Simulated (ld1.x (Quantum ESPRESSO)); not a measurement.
# Pseudopotential generation for Ra: TM, LDA (PZ)

Do these settings give a usable potential? It is generated, then checked for transferability, scattering, ghosts and hardness.

The numbers are computed with ld1.x (Quantum ESPRESSO) 7.5 (LDA (PZ), scalar-relativistic, spin-unpolarised reference atom).

## 1. The atom and the settings

Typed settings, in words:

```
element                 : radium (Ra, Z = 88)
type                    : norm-conserving Troullier–Martins (Kleinman–Bylander form)
frozen core             : [Rn]
valence charge          : 2
reference configuration : 6d0 7s1.75 7p0.25
partial waves           : 7s (bound): rc 3.40 bohr; 7p (bound): rc 3.80 bohr; 6d (bound, empty): rc 4.20 bohr
local potential         : all-electron potential smoothed inside 3.20 bohr (lloc = -1)
core correction         : Bessel-smoothed model core, default radius (core density twice the valence density)
```

The nodes and maxima of the atom's own shells, from an earlier all-electron run, set the scale for the radii.

All-electron outer shells of the reference configuration (LDA (PZ), scalar-relativistic, ld1.x):

| shell | level (eV) | outermost node (bohr) | outermost maximum (bohr) |
| --- | --- | --- | --- |
| 6s | -35.54 | 0.86 | 1.51 |
| 6p | -17.05 | 0.98 | 1.84 |
| 7s | -3.63 | 1.99 | 4.00 |
| 6d | -1.68 | 1.22 | 3.00 |
| 7p | -1.24 | 2.56 | 5.74 |

## 2. Generation

File Ra.in:

```
 &input
   title='Ra', zed=88., rel=1, dft='PZ', iswitch=3,
   config='[Rn] 6d0 7s1.75 7p0.25',
   nld=3, rlderiv=4.55, eminld=-2.0, emaxld=5.0, deld=0.02
 /
 &inputp
   pseudotype=2, tm=.true., lloc=-1, rcloc=3.20,
   nlcc=.true., new_core_ps=.true.,
   file_pseudopw='Ra.UPF', file_wfcaegen='ae.wfc', file_wfcncgen='nc.wfc', file_beta='beta', file_chi='chi'
 /
3
7S  1  0   1.75   0.00  3.40  3.40  0.0
7P  2  1   0.25   0.00  3.80  3.80  0.0
6D  3  2   0.00   0.00  4.20  4.20  0.0
 &test
   configts(1)='6d0 7s1.75 7p0.25'
 /
```

Launch:

```sh
$ ld1.x < Ra.in > Ra.out
```

The output, Ra.out (without the banner and most projector matrices):

```text
     Program LD1 v.7.5
     --------------------------- All-electron run ----------------------------

     Ra
     scalar relativistic calculation

     atomic number is 88.00
     dft =PZ   lsd =0 sic =0 latt =0  beta=0.20 tr2=1.0E-14
     Exchange-correlation= PZ
                           (   1   1   0   0   0   0   0)
     mesh =1287 r(mesh) =  99.25211 a.u. xmin = -7.00 dx = 0.01250
     1 Ry =  13.60569312 eV, c = 137.03599908

     n l     nl                  e(Ry)          e(Ha)          e(eV)
     1 0     1S 1( 2.00)     -7656.0280     -3828.0140   -104165.5673
     2 0     2S 1( 2.00)     -1407.1145      -703.5573    -19144.7681
     2 1     2P 1( 6.00)     -1185.5201      -592.7601    -16129.8233
     3 0     3S 1( 2.00)      -349.0337      -174.5169     -4748.8456
     3 1     3P 1( 6.00)      -286.8201      -143.4101     -3902.3865
     4 0     4S 1( 2.00)       -85.5876       -42.7938     -1164.4785
     4 1     4P 1( 6.00)       -65.2372       -32.6186      -887.5979
     3 2     3D 1(10.00)      -229.1855      -114.5927     -3118.2274
     5 0     5S 1( 2.00)       -17.8544        -8.9272      -242.9211
     5 1     5P 1( 6.00)       -11.7575        -5.8787      -159.9683
     4 2     4D 1(10.00)       -43.5428       -21.7714      -592.4305
     6 0     6S 1( 2.00)        -2.6125        -1.3062       -35.5446
     5 2     5D 1(10.00)        -5.1166        -2.5583       -69.6148
     4 3     4F 1(14.00)       -20.0776       -10.0388      -273.1698
     6 1     6P 1( 6.00)        -1.2533        -0.6266       -17.0516
     6 2     6D 1( 0.00)        -0.1236        -0.0618        -1.6818
     7 0     7S 1( 1.75)        -0.2671        -0.1336        -3.6345
     7 1     7P 1( 0.25)        -0.0909        -0.0454        -1.2366

     final scf error:  7.3E-15 reached in  29 iterations

     Etot =  -49923.032523 Ry,  -24961.516262 Ha, -679237.460282 eV

     Ekin =   57747.419694 Ry,   28873.709847 Ha,  785693.671002 eV
     Encl = -125624.141587 Ry,  -62812.070793 Ha,-1709203.519268 eV
     Eh   =   18800.837149 Ry,    9400.418575 Ha,  255798.420709 eV
     Exc  =    -847.147780 Ry,    -423.573890 Ha,  -11526.032726 eV

     normalization and overlap integrals

     s(1S/1S) =  1.000000  <r> =   0.0146  <r2> =    0.0003  r(max) =   0.0087
     s(2S/2S) =  1.000000  <r> =   0.0612  <r2> =    0.0045  r(max) =   0.0516
     s(2P/2P) =  1.000000  <r> =   0.0564  <r2> =    0.0039  r(max) =   0.0438
     s(3S/3S) =  1.000000  <r> =   0.1579  <r2> =    0.0285  r(max) =   0.1455
     s(3P/3P) =  1.000000  <r> =   0.1612  <r2> =    0.0301  r(max) =   0.1474
     s(4S/4S) =  1.000000  <r> =   0.3440  <r2> =    0.1335  r(max) =   0.3239
     s(4P/4P) =  1.000000  <r> =   0.3690  <r2> =    0.1546  r(max) =   0.3448
     s(3D/3D) =  1.000000  <r> =   0.1463  <r2> =    0.0250  r(max) =   0.1207
     s(5S/5S) =  1.000000  <r> =   0.7309  <r2> =    0.5974  r(max) =   0.6857
     s(5P/5P) =  1.000000  <r> =   0.8254  <r2> =    0.7653  r(max) =   0.7673
     s(4D/4D) =  1.000000  <r> =   0.3845  <r2> =    0.1702  r(max) =   0.3491
     s(6S/6S) =  1.000000  <r> =   1.6705  <r2> =    3.1227  r(max) =   1.5071
     s(5D/5D) =  1.000000  <r> =   0.9962  <r2> =    1.1309  r(max) =   0.8804
     s(4F/4F) =  1.000000  <r> =   0.3877  <r2> =    0.1772  r(max) =   0.3081
     s(6P/6P) =  1.000000  <r> =   2.0945  <r2> =    4.9572  r(max) =   1.8407
     s(6D/6D) =  1.000000  <r> =   4.1554  <r2> =   20.8716  r(max) =   2.9972
     s(7S/7S) =  1.000000  <r> =   4.6489  <r2> =   24.4212  r(max) =   3.9955
     s(7P/7P) =  1.000000  <r> =   6.7681  <r2> =   52.1619  r(max) =   5.7412

     ------------------------ End of All-electron run ------------------------

     --------------------- Generating NC pseudopotential ---------------------

      Generating local potential from pseudized AE potential:
      Matching radius rcloc =   3.2000

      Local pseudo, rcloc= 3.231 Estimated cut-off energy=     2.37 Ry

      Computing core charge for nlcc:

       r > 3.27 : true rho core
      Core charge pseudized with two Bessel functions
      Integrated core pseudo-charge :   8.20

      Wfc   7S  rcut= 3.396  Using Troullier-Martins method

      Wfc   7P  rcut= 3.753  Using Troullier-Martins method

      Wfc   6D  rcut= 4.148  Using Troullier-Martins method

     ------------------- End of pseudopotential generation -------------------

     [... the all-electron block is printed once more ...]


     Computing logarithmic derivative in   4.55594
     Computing logarithmic derivative in   4.55594
     Computing the partial wave expansion
     R is outside the sphere for l=    0 j= 0.00
     R is outside the sphere for l=    1 j= 0.00
     R is outside the sphere for l=    2 j= 0.00

     ---------------------- Testing the pseudopotential ----------------------

     Ra
     scalar relativistic calculation

     atomic number is 88.00   valence charge is  2.00
     dft =PZ   lsd =0 sic =0 latt =0  beta=0.20 tr2=1.0E-14
     mesh =1287 r(mesh) =  99.25211 xmin = -7.00 dx = 0.01250

     n l     nl             e AE (Ry)        e PS (Ry)    De AE-PS (Ry)
     3 2     6D   1( 0.00)       -0.12361       -0.12361       -0.00000
     1 0     7S   1( 1.75)       -0.26713       -0.26713       -0.00000
     2 1     7P   1( 0.25)       -0.09089       -0.09089       -0.00000

     eps = 9.1E-16  iter =  3

     Etot =  -49923.032523 Ry,  -24961.516262 Ha, -679237.460282 eV
     Etotps =    -7.372767 Ry,      -3.686384 Ha,    -100.311607 eV

     Ekin =       0.274664 Ry,       0.137332 Ha,       3.736988 eV
     Encl =      -1.926283 Ry,      -0.963142 Ha,     -26.208418 eV
     Ehrt =       0.735016 Ry,       0.367508 Ha,      10.000405 eV
     Ecxc =      -6.857880 Ry,      -3.428940 Ha,     -93.306216 eV
     (Ecc =      -6.231517 Ry,      -3.115758 Ha,     -84.784108 eV)
     Epseu=       0.401717 Ry,       0.200858 Ha,       5.465634 eV

     ---------------------- End of pseudopotential test ----------------------
```

Wall time 2.8 s (1 thread, shared host). (Generation and the later configuration tests together.)

All-electron and pseudo partial waves u(r) = r·R(r), from the program's wave files:

```
r (bohr)    7s AE   7s PS    6d AE   6d PS
   0.210  -0.0663  0.0177   0.0754  0.0011
   0.420   0.0489  0.0355   0.0345  0.0086
   0.630   0.1541  0.0533  -0.1733  0.0275
   0.840  -0.0048  0.0712  -0.2051  0.0610
   1.050  -0.1766  0.0896  -0.1115  0.1090
   1.260  -0.2543  0.1088   0.0244  0.1690
   1.470  -0.2393  0.1296   0.1575  0.2361
   1.680  -0.1630  0.1534   0.2697  0.3042
   1.890  -0.0563  0.1815   0.3571  0.3674
   2.100   0.0586  0.2158   0.4211  0.4211
   2.310   0.1681  0.2573   0.4652  0.4626
   2.520   0.2649  0.3062   0.4932  0.4912
   2.730   0.3458  0.3599   0.5087  0.5079
   2.940   0.4103  0.4131   0.5147  0.5147
   3.150   0.4594  0.4595   0.5136  0.5139
   3.360   0.4943  0.4943   0.5072  0.5074
   3.570   0.5172  0.5172   0.4970  0.4971
   3.780   0.5296  0.5296   0.4840  0.4840
   3.990   0.5336  0.5336   0.4691  0.4691
   4.200   0.5304  0.5304   0.4528  0.4528
   4.410   0.5216  0.5216   0.4356  0.4356
   4.620   0.5083  0.5083   0.4178  0.4178
   4.830   0.4915  0.4915   0.3996  0.3996
   5.040   0.4721  0.4721   0.3814  0.3814
   5.250   0.4508  0.4508   0.3633  0.3633
   5.460   0.4284  0.4284   0.3453  0.3453
```

(Part 1 of 2 ends here.)
